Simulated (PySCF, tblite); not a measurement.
**C3H14GeN3P: geometry, infrared bands and NMR shifts**

Wanted: the infrared bands and NMR shifts of C3H14GeN3P (`CCN[CH2][Ge]([NH2])([NH2])[PH2]`), by calculation.

Computed with tblite 0.8.0 and PySCF 2.14.0, with density-fitted response routines of our own, on a single molecule in the gas phase. Atoms count from 0, in the outputs and in this text.

### Step 1. The molecule as given

22 atoms, charge 0, multiplicity 1; geometry from: force field or distance geometry start.

Bonds of the start (Å): C0–C1 1.52, C1–N2 1.43, N2–C3 1.45, C3–Ge4 1.94, Ge4–N5 1.87, Ge4–N6 1.85, Ge4–P7 2.29, C0–H8 1.12, C0–H9 1.12, C0–H10 1.10, C1–H11 1.12, C1–H12 1.11, N2–H13 1.02, C3–H14 1.10, C3–H15 1.15, N5–H16 1.04, N5–H17 1.04, N6–H18 1.05, N6–H19 1.05, P7–H20 1.48, P7–H21 1.45.

### Step 2. Relaxing the molecule with GFN2-xTB

The job: settings as JSON, then the geometry in Å.

```
{"job": {"kind": "relax", "xc": "GFN2-xTB", "basis": "xTB"}, "charge": 0, "multiplicity": 1}
C      3.203800    -0.600600    -0.236600
C      1.838900     0.053300    -0.404300
N      1.343000     0.659700     0.794700
C      0.043300     1.295000     0.653900
Ge    -1.354300     0.057400     0.138000
N     -1.304700    -0.325900    -1.696100
N     -1.311500    -1.542200     1.076000
P     -3.385000     1.024000     0.550600
H      3.805200    -0.522600    -1.180300
H      3.059700    -1.688000    -0.007900
H      3.801600    -0.159300     0.576900
H      1.136500    -0.773400    -0.673800
H      1.824800     0.760300    -1.259700
H      1.348900     0.094700     1.644400
H      0.077000     2.210300     0.041200
H     -0.238800     1.640600     1.709300
H     -0.940500    -1.286400    -1.864800
H     -2.259600    -0.162000    -2.069400
H     -2.293200    -1.735400     1.390600
H     -1.038900    -2.282300     0.388100
H     -4.208200     0.855000    -0.662500
H     -3.158400     2.447200     0.690200
```

Command:

```bash
$ OMP_NUM_THREADS=1 python probes_run.py task.json out
```

One launch serves the whole session: the jobs run in the order shown.

**Question.** This job is followed by: GFN2-xTB harmonic vibrations, gas phase; GIAO PBE0/pcSseg-1 NMR shielding, non-relativistic, gas phase. What will the session give for the following? strongest single infrared mode (GFN2-xTB); zero-point energy (GFN2-xTB); 13C shifts against TMS (PBE0/pcSseg-1); 1H shifts against TMS (PBE0/pcSseg-1, means over atoms taken as alike); 15N shifts against NH3 (PBE0/pcSseg-1, means over atoms taken as alike); 73Ge shifts against GeMe4 (PBE0/pcSseg-1); 31P shifts against H3PO4 (PBE0/pcSseg-1).

**Answer**, as computed:

| quantity | value |
| --- | --- |
| strongest single infrared mode (GFN2-xTB) | 528 cm⁻¹, 209 km/mol |
| zero-point energy (GFN2-xTB) | 109.6 kcal/mol |
| 13C shifts against TMS (PBE0/pcSseg-1) | 55.4, 50.1, 17.7 ppm |
| 1H shifts against TMS (PBE0/pcSseg-1, means over atoms taken as alike) | 3.07, 2.78, 1.16, 0.92, 0.50, 0.06 ppm |
| 15N shifts against NH3 (PBE0/pcSseg-1, means over atoms taken as alike) | 60.5, 28.6 ppm |
| 73Ge shifts against GeMe4 (PBE0/pcSseg-1) | 62 ppm |
| 31P shifts against H3PO4 (PBE0/pcSseg-1) | -293.6 ppm |

In words: Over 167 steps the energy fell by 1.276 eV; of the close pairs, C3–Ge4 changed most, 1.937 to 2.069 Å. All 60 modes are real, so the xTB geometry is a minimum. The strongest single mode, at 528 cm⁻¹, has its largest shares on N6, Ge4 and C3 (the list is cut at 3 atoms). GFN2-xTB is a fitted tight-binding method: band positions and strengths are rough. Its intensities can rank the bands wrongly. The most deshielded hydrogen is H14, H15 (mean) (hydrogen on an sp3 CH2 bonded to Ge and N), at 3.07 ppm: its carbon carries N, hence the downfield position. At PBE0/pcSseg-1: The widest tensor belongs to Ge4: span 130 ppm, with a paramagnetic part of -1490 ppm. Spin-orbit coupling is left out, which matters for shieldings and couplings at and beside the heavy atoms.

Wall-clock times with 22 atoms in the input: PBE0/pcSseg-1 NMR shielding in PySCF, 1.8 min, on one thread of Arm Neoverse N1. The hosts were shared, so the times are rough.
